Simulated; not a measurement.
# Hf2Te: further runs on a relaxed guess, part 2 of 3

Aim: for this structure of Hf2Te, see whether it has a gap, which orbitals make up the states near it and how charge is shared, tighten the relaxation and test it by its phonons.

DFT PBE, scalar-relativistic, plane waves, PAW.

## Step 3: Tight relaxation for the response runs, on the response runs' mesh and smearing

File input.yaml:

```yaml
crystal:
  lattice:
    - [3.7973182548, 0.0, 0.0]
    - [0.0, 3.7973182548, 0.0]
    - [0.0, 0.0, 10.5792112007]
  atoms:
    - { symbol: Hf, position: [0.5, 0.0, 0.7727347527] }
    - { symbol: Hf, position: [0.0, 0.5, 0.2272652473] }
    - { symbol: Hf, position: [0.5, 0.0, 0.061942] }
    - { symbol: Hf, position: [0.0, 0.5, 0.938058] }
    - { symbol: Te, position: [0.5, 0.0, 0.3529659983] }
    - { symbol: Te, position: [0.0, 0.5, 0.6470340017] }
basis:
  ecutwfc: 420
kpoints:
  mp_grid: { grid: [10, 10, 4] }
hamiltonian:
  xc: pbe
scf:
  occupations: { method: fermi_dirac, width: 0.15 }
output:
  forces: true
  stress: true
  eigenvalues: true
relax:
  adjacent_minimum: "off"
  f_tol: 0.001
  max_steps: 60
  cell: { stress_tol: 0.01 }
```

Started as:

```bash
$ dft run input.yaml --threads 1 --pin off --max-ram 2560MiB --backend cpu --events-out ev --progress --plain --runs-dir out
```

Log:

```text
Warning: RAYON_NUM_THREADS=1 ignored (pool sized by the plan → 1); use --threads N
band count auto-derived: 83 (N_el = 136.0; filled up to band 68; 82 by the electrons, moments and atoms)
Engine: dft, aarch64-unknown-linux-gnu
Pseudopotentials: kind: paw
Pseudopotential: Hf, paw, valence charge 26, recommended cutoff 420 eV (normal), Hf.paw
Pseudopotential: Te, paw, valence charge 16, recommended cutoff 420 eV (normal), Te.paw
Functional definition: PBE
  parameter kappa = 0.804
  parameter beta = 0.06672455060314922
  exchange = pbe_x(kappa = kappa, mu = beta*pi^2/3)
  correlation = pbe_c(beta = beta)
Crystal: 6 atoms, lattice volume = 152.548 Å³
Basis set: ecut = 420 eV, 2971 PW (Γ), exchange–correlation on 54×54×144 points (8 copies of the dense FFT grid, shifted against one another)
Bands: 83, of which v1, the nominal top of the filled ones, is band 68 counted from 1 (67 counted from 0)
Symmetry: 16 space group operations
Space group: P4/nmm (ITA 129), of the structure as read, at distance tolerance 5.3e-5 Å
k-points: 63 of 400
Non-local potential: Hf, projectors of the file, l = 0: 3, l = 1: 2, l = 2: 2, l = 3: 3
Non-local potential: Te, projectors of the file, l = 0: 2, l = 1: 2, l = 2: 2, l = 3: 2
PAW form: soft (Blöchl's): semilocal exchange-correlation on the pseudo side does not see the compensation charge
PAW one-centre angular grid: Hf, 590 points (default); XC on 64 Gauss nodes
PAW one-centre angular grid: Te, 590 points (default); XC on 64 Gauss nodes
Initial density: superposition of atomic densities (neutral atoms: chi_scale 0, normalization atom), corrected by the library's trained network
Initial wavefunctions: pseudopotential atomic-orbital guess
Functional: x = pbe(κ = 0.804, μ = 0.2195149727645171), c = pbe(β = 0.06672455060314922)
SCF iter   1: F=—  HF=-76848.448179 eV  |F-HF|=—  |Δ(HF+E_count)|=         —  Δρ=7.15e-3  dr2=6.60e-1  ethr=1.77e-3  ⟨swp⟩=5.4  Hψ=16937  notcnv=0
preconditioner: auto → LDOS  [metal: Δε(μ)=0.044 eV  Ē_g=16.885 eV  σ=0.150 eV  W_gap=0.07  n_scr=56 (ndim 8)  ℏωp=31.2 eV  f_vac=0.056  D(μ)=3.51/eV (n_scr^D=26)  β→1.0]
SCF iter   2: F=—  HF=-76848.410390 eV  |F-HF|=—  |Δ(HF+E_count)|=   3.78e-2  Δρ=4.13e-3  dr2=1.67e-1  ethr=4.85e-4  ⟨swp⟩=2.0  Hψ=7098  notcnv=0
SCF iter   3: F=—  HF=-76848.396365 eV  |F-HF|=—  |Δ(HF+E_count)|=   1.40e-2  Δρ=1.14e-3  dr2=4.87e-3  ethr=1.23e-4  ⟨swp⟩=2.1  Hψ=6640  notcnv=0
SCF iter   4: F=—  HF=-76848.395535 eV  |F-HF|=—  |Δ(HF+E_count)|=   8.30e-4  Δρ=3.16e-4  dr2=1.45e-4  ethr=3.58e-6  ⟨swp⟩=2.0  Hψ=8548  notcnv=0
SCF iter   5: F=—  HF=-76848.395527 eV  |F-HF|=—  |Δ(HF+E_count)|=   8.50e-6  Δρ=1.11e-4  dr2=2.08e-5  ethr=1.07e-7  ⟨swp⟩=2.0  Hψ=9421  notcnv=0
SCF iter   6: F=—  HF=-76848.395495 eV  |F-HF|=—  |Δ(HF+E_count)|=   3.14e-5  Δρ=4.20e-5  dr2=1.41e-6  ethr=1.53e-8  ⟨swp⟩=2.0  Hψ=9442  notcnv=0
SCF iter   7: F=—  HF=-76848.395496 eV  |F-HF|=—  |Δ(HF+E_count)|=   1.18e-6  Δρ=1.06e-5  dr2=3.82e-7  ethr=1.04e-9  ⟨swp⟩=2.1  Hψ=9614  notcnv=0
SCF iter   8: F=-76848.395496 eV  HF=-76848.395496 eV  |F-HF|=5.38e-10  |Δ(HF+E_count)|=   4.51e-8  Δρ=3.23e-6  dr2=2.16e-8  ethr=7.35e-11  ⟨swp⟩=5.0  Hψ=23979  notcnv=0
SCF 1 converged in 8 iterations: F = -76848.395496 eV  dr2 = 2.16e-8
relax step   1: F+E_penalty+E_count = -76848.39549644 eV  Δ(F+E_penalty+E_count) = +0.000e0 eV  max|allowed force component| = 1.849e-1 eV/Å  Δτ_max = 0.0000 Å  P = +0.047 GPa  Ω = 152.548 Å³  (8 SCF iters, dr2 threshold 1.00e-7 eV, accepted)
Crystal: 6 atoms, lattice volume = 151.940 Å³
Basis set: ecut = 420 eV, 2923 PW (Γ), exchange–correlation on 54×54×144 points (8 copies of the dense FFT grid, shifted against one another)
Initial density: handed on by an earlier stage of this run
Initial wavefunctions: those handed on with the density
iter 1 solved again at ethr=2.16e-4 eV; its pass at ethr=3.10e-3 eV (dr2=2.93e-1 eV) is discarded
SCF iter   1: F=—  HF=-76848.431611 eV  |F-HF|=—  |Δ(HF+E_count)|=         —  Δρ=5.87e-3  dr2=2.96e-1  ethr=2.16e-4  ⟨swp⟩=1.0  Hψ=18897  notcnv=0
preconditioner: auto → LDOS  [metal: Δε(μ)=0.014 eV  Ē_g=16.854 eV  σ=0.150 eV  W_gap=0.02  n_scr=56 (ndim 8)  ℏωp=31.3 eV  f_vac=0.048  D(μ)=4.71/eV (n_scr^D=32)  β→1.0]
SCF iter   2: F=—  HF=-76848.412519 eV  |F-HF|=—  |Δ(HF+E_count)|=   1.91e-2  Δρ=4.29e-3  dr2=6.65e-2  ethr=2.16e-4  ⟨swp⟩=2.1  Hψ=10280  notcnv=0
SCF iter   3: F=—  HF=-76848.398134 eV  |F-HF|=—  |Δ(HF+E_count)|=   1.44e-2  Δρ=1.15e-3  dr2=3.64e-3  ethr=4.89e-5  ⟨swp⟩=2.0  Hψ=10196  notcnv=0
SCF iter   4: F=—  HF=-76848.397272 eV  |F-HF|=—  |Δ(HF+E_count)|=   8.62e-4  Δρ=2.50e-4  dr2=1.68e-4  ethr=2.68e-6  ⟨swp⟩=2.0  Hψ=9289  notcnv=0
SCF iter   5: F=—  HF=-76848.397287 eV  |F-HF|=—  |Δ(HF+E_count)|=   1.49e-5  Δρ=7.86e-5  dr2=1.02e-5  ethr=1.23e-7  ⟨swp⟩=2.0  Hψ=6996  notcnv=0
SCF iter   6: F=—  HF=-76848.397283 eV  |F-HF|=—  |Δ(HF+E_count)|=   4.04e-6  Δρ=2.47e-5  dr2=1.04e-6  ethr=7.49e-9  ⟨swp⟩=2.0  Hψ=9460  notcnv=0
SCF iter   7: F=-76848.397283 eV  HF=-76848.397283 eV  |F-HF|=1.50e-8  |Δ(HF+E_count)|=   1.75e-7  Δρ=9.93e-6  dr2=1.11e-7  ethr=4.41e-10  ⟨swp⟩=6.7  Hψ=23092  notcnv=0
SCF 2 converged in 7 iterations: F = -76848.397283 eV  dr2 = 1.11e-7
relax step   2: F+E_penalty+E_count = -76848.39728252 eV  Δ(F+E_penalty+E_count) = -1.786e-3 eV  max|allowed force component| = 1.112e-1 eV/Å  Δτ_max = 0.0457 Å  P = -0.397 GPa  Ω = 151.940 Å³  energy of the carried Pulay correction = +1.324e-4 eV  (7 SCF iters, dr2 threshold 6.00e-7 eV, accepted)
Crystal: 6 atoms, lattice volume = 152.521 Å³
iter 1 solved again at ethr=3.98e-5 eV; its pass at ethr=3.10e-3 eV (dr2=5.41e-2 eV) is discarded
SCF iter   1: F=—  HF=-76848.413519 eV  |F-HF|=—  |Δ(HF+E_count)|=         —  Δρ=3.65e-3  dr2=5.31e-2  ethr=3.98e-5  ⟨swp⟩=1.7  Hψ=18524  notcnv=0
preconditioner: auto → LDOS  [metal: Δε(μ)=0.043 eV  Ē_g=16.869 eV  σ=0.150 eV  W_gap=0.07  n_scr=56 (ndim 8)  ℏωp=31.2 eV  f_vac=0.064  D(μ)=4.29/eV (n_scr^D=26)  β→1.0]
SCF iter   2: F=—  HF=-76848.413724 eV  |F-HF|=—  |Δ(HF+E_count)|=   2.04e-4  Δρ=3.52e-3  dr2=4.27e-2  ethr=3.91e-5  ⟨swp⟩=2.0  Hψ=10194  notcnv=0
SCF iter   3: F=—  HF=-76848.402628 eV  |F-HF|=—  |Δ(HF+E_count)|=   1.11e-2  Δρ=3.95e-4  dr2=2.41e-4  ethr=3.14e-5  ⟨swp⟩=2.0  Hψ=9246  notcnv=0
SCF iter   4: F=—  HF=-76848.402646 eV  |F-HF|=—  |Δ(HF+E_count)|=   1.76e-5  Δρ=1.05e-4  dr2=2.39e-5  ethr=1.77e-7  ⟨swp⟩=2.2  Hψ=7329  notcnv=0
SCF iter   5: F=—  HF=-76848.402643 eV  |F-HF|=—  |Δ(HF+E_count)|=   3.02e-6  Δρ=4.22e-5  dr2=2.37e-6  ethr=1.76e-8  ⟨swp⟩=2.0  Hψ=9639  notcnv=0
SCF iter   6: F=-76848.402642 eV  HF=-76848.402642 eV  |F-HF|=1.92e-7  |Δ(HF+E_count)|=   1.22e-6  Δρ=1.56e-5  dr2=3.92e-7  ethr=4.41e-10  ⟨swp⟩=7.3  Hψ=23684  notcnv=0
SCF 3 converged in 6 iterations: F = -76848.402642 eV  dr2 = 3.92e-7
relax step   3: F+E_penalty+E_count = -76848.40264166 eV  Δ(F+E_penalty+E_count) = -5.359e-3 eV  max|allowed force component| = 4.963e-2 eV/Å  Δτ_max = 0.0382 Å  P = +0.173 GPa  Ω = 152.521 Å³  energy of the carried Pulay correction = +5.957e-6 eV  (6 SCF iters, dr2 threshold 6.00e-7 eV, accepted)
[... 10 lines left out ...]
relax step   4: F+E_penalty+E_count = -76848.40334488 eV  Δ(F+E_penalty+E_count) = -7.032e-4 eV  max|allowed force component| = 9.940e-3 eV/Å  Δτ_max = 0.0106 Å  P = +0.071 GPa  Ω = 153.076 Å³  energy of the carried Pulay correction = -1.145e-4 eV  (6 SCF iters, dr2 threshold 1.54e-7 eV, accepted)
[... 12 lines left out ...]
relax step   5: F+E_penalty+E_count = -76848.40339812 eV  Δ(F+E_penalty+E_count) = -5.324e-5 eV  max|allowed force component| = 2.981e-3 eV/Å  Δτ_max = 0.0063 Å  P = -0.029 GPa  Ω = 153.506 Å³  energy of the carried Pulay correction = -2.076e-4 eV  (7 SCF iters, dr2 threshold 3.55e-8 eV, accepted)
[... 11 lines left out ...]
relax step   6: F+E_penalty+E_count = -76848.40341557 eV  Δ(F+E_penalty+E_count) = -1.745e-5 eV  max|allowed force component| = 1.002e-3 eV/Å  Δτ_max = 0.0048 Å  P = +0.005 GPa  Ω = 153.647 Å³  energy of the carried Pulay correction = -2.379e-4 eV  (7 SCF iters, dr2 threshold 5.62e-9 eV, accepted)
[... 12 lines left out ...]
relax step   7: F+E_penalty+E_count = -76848.40340438 eV  Δ(F+E_penalty+E_count) = +1.119e-5 eV  max|allowed force component| = 6.382e-4 eV/Å  Δτ_max = 0.0015 Å  P = +0.002 GPa  Ω = 153.715 Å³  energy of the carried Pulay correction = -2.525e-4 eV  (8 SCF iters, dr2 threshold 6.28e-11 eV, accepted)
[... 14 lines left out ...]
relax step   8: F+E_penalty+E_count = -76848.40339509 eV  Δ(F+E_penalty+E_count) = +9.291e-6 eV  max|allowed force component| = 5.659e-4 eV/Å  Δτ_max = 0.0011 Å  P = -0.000 GPa  Ω = 153.760 Å³  energy of the carried Pulay correction = -2.623e-4 eV  (9 SCF iters, accepted)
Initial wavefunctions: pseudopotential atomic-orbital guess (no wavefunctions were taken with the density)
iter 1 solved again at ethr=1.15e-7 eV; its pass at ethr=3.10e-3 eV (dr2=1.56e-4 eV) is discarded
SCF iter   1: F=—  HF=-76848.403564 eV  |F-HF|=—  |Δ(HF+E_count)|=         —  Δρ=8.71e-5  dr2=2.86e-7  ethr=1.15e-7  ⟨swp⟩=4.0  Hψ=31836  notcnv=0
SCF iter   2: F=—  HF=-76848.403676 eV  |F-HF|=—  |Δ(HF+E_count)|=   1.12e-4  Δρ=8.58e-6  dr2=7.76e-8  ethr=2.10e-10  ⟨swp⟩=3.3  Hψ=13594  notcnv=0
SCF iter   3: F=—  HF=-76848.403675 eV  |F-HF|=—  |Δ(HF+E_count)|=   7.96e-7  Δρ=7.73e-6  dr2=1.62e-8  ethr=5.71e-11  ⟨swp⟩=3.0  Hψ=10937  notcnv=0
SCF iter   4: F=—  HF=-76848.403675 eV  |F-HF|=—  |Δ(HF+E_count)|=   5.90e-7  Δρ=1.84e-6  dr2=7.27e-10  ethr=1.19e-11  ⟨swp⟩=2.2  Hψ=9583  notcnv=0
SCF iter   5: F=—  HF=-76848.403675 eV  |F-HF|=—  |Δ(HF+E_count)|=   3.85e-8  Δρ=2.76e-7  dr2=1.79e-11  ethr=1.00e-12  ⟨swp⟩=2.1  Hψ=9545  notcnv=0
SCF iter   6: F=-76848.403675 eV  HF=-76848.403675 eV  |F-HF|=0.00e0  |Δ(HF+E_count)|=  8.44e-10  Δρ=3.39e-8  dr2=1.24e-12  ethr=1.00e-12  ⟨swp⟩=7.3  Hψ=29006  notcnv=0
SCF 9 converged in 6 iterations: F = -76848.403675 eV  dr2 = 1.24e-12
relax step   9: F+E_penalty+E_count = -76848.40367538 eV  Δ(F+E_penalty+E_count) = -2.803e-4 eV  max|allowed force component| = 5.754e-4 eV/Å  Δτ_max = 0.0000 Å  P = -0.000 GPa  Ω = 153.760 Å³  stress off target by 6.83e-4 GPa  SCF on the basis re-selected at this cell (its energy is not comparable with the rows above)  (6 SCF iters)
basis re-selected at this cell: Δ(F+E_penalty+E_count) = -2.803e-4 eV, ΔP = -0.000 GPa vs the last step (what re-selecting the basis moved, of the pressure what is left beyond the Pulay correction that the steps carried, after the strain that the cell walked since its last selection, with what the two solves' SCF thresholds leave and, on support functions, any second-order correction that the steps lacked; it is no measure of the basis error at this ecutwfc). This SCF's stress stands 6.83e-4 GPa from its target on what of the cell is left free (relax.cell.stress_tol is 1.00e-2 GPa) and its largest allowed force component is 5.75e-4 eV/Å (relax.f_tol is 1.00e-3 eV/Å): within both
SCF converged after 6 iterations
Free energy (F): -76848.403675 eV
Harris-Foulkes:  -76848.403675 eV  (|F-HF|=0.00e0)
Internal energy: -76848.083010 eV  (E = F + TS)
E sigma→0 (E₀):  -76848.243343 eV
Entropy (-TS):   -0.320665 eV (-53.444 meV/atom)
Fermi energy:    15.677509 eV
--- Per-component energies (eV) ---
  E_band       = -623.654427
  E_kinetic    = 2055.076849
  E_local      = -32339.403942  (includes V_loc(G=0)·N_el)
  E_nonlocal   = -5598.152005
  E_hartree    = 15799.412688
  E_xc         = -1448.527515
  E_vxc        = -1272.830045  (∫ρ·V_xc dr)
  E_paw        = -37034.384917  (= ΣΔE_a)
  E_vpaw       = 4932.829723  (= ΣTr[D̂ρ^β])
  E_aug_tail   = -0.000398  (compensation charges beyond the density's cutoff)
  E_ewald      = -18282.103770
  E_smearing   = -0.320665  (= −TS)
  E_closure    = 0.000000  (closes the sum)
  Σ components = -76848.403675   (vs F -76848.403675, Δ=0.00e0)
--- Forces (eV/Å), atoms counted from 1 ---
  atom   1  Hf     0.00000000     0.00000000     0.00057544
  atom   2  Hf     0.00000000     0.00000000    -0.00057544
  atom   3  Hf     0.00000000     0.00000000     0.00035441
  atom   4  Hf     0.00000000     0.00000000    -0.00035441
  atom   5  Te     0.00000000     0.00000000     0.00029740
  atom   6  Te     0.00000000     0.00000000    -0.00029740
  max |Σ_I F_I| component: 5.42e-20 eV/Å
--- Stress (GPa, compression-positive) ---
       -0.000683       0.000000       0.000000
        0.000000      -0.000683       0.000000
        0.000000       0.000000      -0.000080
  P = ⅓ Tr σ = -0.0005 GPa (-0.005 kbar)
--- Band table (eV; the first three rows and the last of 63) ---
  k-point 0: bands = ["-46.7589", "-46.7584", "-45.9313", "-45.8530", "-21.4694", "-21.4694", "-21.4622", "-21.4619", "-21.4619", "-21.4619", "-21.4608", "-21.4608", "-21.4563", "-21.4560", "-15.4320", "-15.4320", "-15.4203", "-15.4203", "-15.4005", "-15.3540", "-14.7491", "-14.7024", "-14.7024", "-14.5397", "-14.2723", "-14.2723", "2.9630", "3.1916", "3.2481", "3.2481", "3.2482", "3.2482", "3.2688", "3.2689", "3.2712", "3.2713", "3.2787", "3.2787", "3.2791", "3.2791", "3.3168", "3.4604", "4.0857", "4.0995", "4.0995", "4.1038", "4.1062", "4.1276", "4.1278", "4.1278", "4.1340", "4.1610", "4.1662", "4.1662", "4.1707", "4.1707", "9.3334", "11.4143", "11.5553", "13.1376", "13.4073", "13.7993", "13.7993", "14.1551", "14.1551", "14.2335", "15.7944", "16.1312", "16.4957", "16.4957", "17.2336", "17.4030", "17.4030", "17.5636", "17.7350", "18.1511", "18.1720", "18.1720", "18.4804", "19.2329", "19.3114", "19.6844", "20.7953"]
  k-point 1: bands = ["-46.7589", "-46.7584", "-45.9313", "-45.8530", "-21.4694", "-21.4694", "-21.4622", "-21.4619", "-21.4619", "-21.4619", "-21.4608", "-21.4608", "-21.4563", "-21.4560", "-15.4320", "-15.4320", "-15.4204", "-15.4204", "-15.4006", "-15.3539", "-14.7491", "-14.7024", "-14.7024", "-14.5397", "-14.2723", "-14.2723", "2.9763", "3.1846", "3.2481", "3.2481", "3.2482", "3.2482", "3.2688", "3.2689", "3.2712", "3.2713", "3.2787", "3.2787", "3.2791", "3.2791", "3.3163", "3.4512", "4.0865", "4.0995", "4.0995", "4.1038", "4.1062", "4.1268", "4.1278", "4.1278", "4.1340", "4.1610", "4.1662", "4.1662", "4.1707", "4.1707", "9.4763", "10.7039", "12.2489", "13.1393", "13.3774", "13.8143", "13.8143", "14.1352", "14.1352", "14.2258", "15.8090", "16.1314", "16.4943", "16.4943", "17.2329", "17.2770", "17.4054", "17.4054", "17.4859", "18.2052", "18.2052", "18.4814", "18.5626", "19.1017", "19.2630", "19.8529", "20.7972"]
  k-point 2: bands = ["-46.7589", "-46.7584", "-45.9313", "-45.8530", "-21.4694", "-21.4694", "-21.4622", "-21.4619", "-21.4619", "-21.4619", "-21.4608", "-21.4608", "-21.4563", "-21.4560", "-15.4320", "-15.4320", "-15.4204", "-15.4204", "-15.4006", "-15.3538", "-14.7491", "-14.7024", "-14.7024", "-14.5398", "-14.2723", "-14.2723", "2.9911", "3.1759", "3.2481", "3.2481", "3.2482", "3.2482", "3.2688", "3.2689", "3.2712", "3.2713", "3.2787", "3.2787", "3.2791", "3.2791", "3.3157", "3.4422", "4.0874", "4.0995", "4.0995", "4.1038", "4.1062", "4.1261", "4.1278", "4.1278", "4.1340", "4.1610", "4.1662", "4.1662", "4.1707", "4.1707", "9.7342", "10.2252", "12.6337", "13.1411", "13.3166", "13.8314", "13.8314", "14.1134", "14.1134", "14.2181", "15.8236", "16.1315", "16.4929", "16.4929", "17.1294", "17.2124", "17.2322", "17.4075", "17.4075", "18.2401", "18.2401", "18.4823", "18.9122", "19.1190", "19.2168", "19.7544", "20.8364"]
  k-point 62: bands = ["-46.7550", "-46.7550", "-45.8893", "-45.8893", "-21.4675", "-21.4675", "-21.4647", "-21.4647", "-21.4642", "-21.4642", "-21.4631", "-21.4631", "-21.4428", "-21.4428", "-15.5157", "-15.5157", "-15.4925", "-15.4925", "-15.3534", "-15.3534", "-14.8216", "-14.8216", "-14.6391", "-14.6391", "-14.2537", "-14.2537", "3.2366", "3.2366", "3.2503", "3.2503", "3.2503", "3.2503", "3.2740", "3.2740", "3.2744", "3.2744", "3.2760", "3.2760", "3.2804", "3.2804", "4.0871", "4.0871", "4.0915", "4.0915", "4.1239", "4.1239", "4.1303", "4.1303", "4.1431", "4.1431", "4.1521", "4.1521", "4.1881", "4.1881", "4.5836", "4.5836", "10.9037", "10.9037", "11.3248", "11.3248", "11.9788", "11.9788", "13.7661", "13.7661", "14.4798", "14.4798", "15.3411", "15.3411", "15.9943", "15.9943", "16.7123", "16.7123", "18.2628", "18.2628", "19.0600", "19.0600", "19.2680", "19.2680", "19.3079", "19.3079", "19.8452", "19.8452", "20.1322"]
--- Relaxed structure (8 steps of the walk, 8 accepted, 1 SCFs on fresh bases) ---
  F+E_penalty+E_count = -76848.40367538 eV   max|allowed force component| = 5.754e-4 eV/Å   (the final SCF, on the basis selected at the relaxed cell)
  cell:  # Å, volume = 153.7603 Å³
    - [3.780244977338446, 1.545826456910785e-34, 0.0]
    - [1.203646108472254e-34, 3.780244977338446, 0.0]
    - [0.0, 0.0, 10.759799872533783]
  atoms:
    - { symbol: Hf, position: [0.5, 1.3211981595084293e-35, 0.774744898795533] }
    - { symbol: Hf, position: [-3.5419750096287387e-35, 0.5, 0.22525510120446732] }
    - { symbol: Hf, position: [0.5, -1.690811702726112e-35, 0.06378877465496792] }
    - { symbol: Hf, position: [8.826767647662456e-35, 0.5, 0.9362112253450322] }
    - { symbol: Te, position: [0.5, 6.872211607564936e-36, 0.34998581553495167] }
    - { symbol: Te, position: [-7.344598765814669e-35, 0.5, 0.6500141844650483] }
```

Wall time 8.8 min (1 thread of Arm Neoverse V1, shared host); peak memory 0.78 GiB.

The steps of the relaxation:

| step | E - E(step 1) (eV/cell) | largest force component (eV/Å) | pressure (GPa) | volume (Å³) |
| --- | --- | --- | --- | --- |
| 1 | 0.0000 | 0.1849 | 0.05 | 152.55 |
| 2 | -0.0018 | 0.1112 | -0.40 | 151.94 |
| 3 | -0.0071 | 0.0496 | 0.17 | 152.52 |
| 4 | -0.0078 | 0.0099 | 0.07 | 153.08 |
| 5 | -0.0079 | 0.0030 | -0.03 | 153.51 |
| 6 | -0.0079 | 0.0010 | 0.00 | 153.65 |
| 7 | -0.0079 | 0.0006 | 0.00 | 153.71 |
| 8 | -0.0079 | 0.0006 | 0.00 | 153.76 |
| 9 | -0.0082 | 0.0006 | 0.00 | 153.76 |

Step 1 is the start. Step 9 repeats the geometry before it on a plane-wave basis chosen anew for that cell, so its energy need not be comparable with the rows above.

|  | before | after | change |
| --- | --- | --- | --- |
| a (Å) | 3.797 | 3.780 | -0.4 % |
| b (Å) | 3.797 | 3.780 | -0.4 % |
| c (Å) | 10.579 | 10.760 | +1.7 % |
| volume (Å³/atom) | 25.42 | 25.63 | +0.8 % |
| shortest distance (Å) | 2.988 | 2.991 | +0.1 % |
| space group (0.01 Å) | P4/nmm | P4/nmm | same |

Forces and stress were held to the start's 16 operations: a distortion of lower symmetry was not tested.

(Part 2 of 3 ends here.)
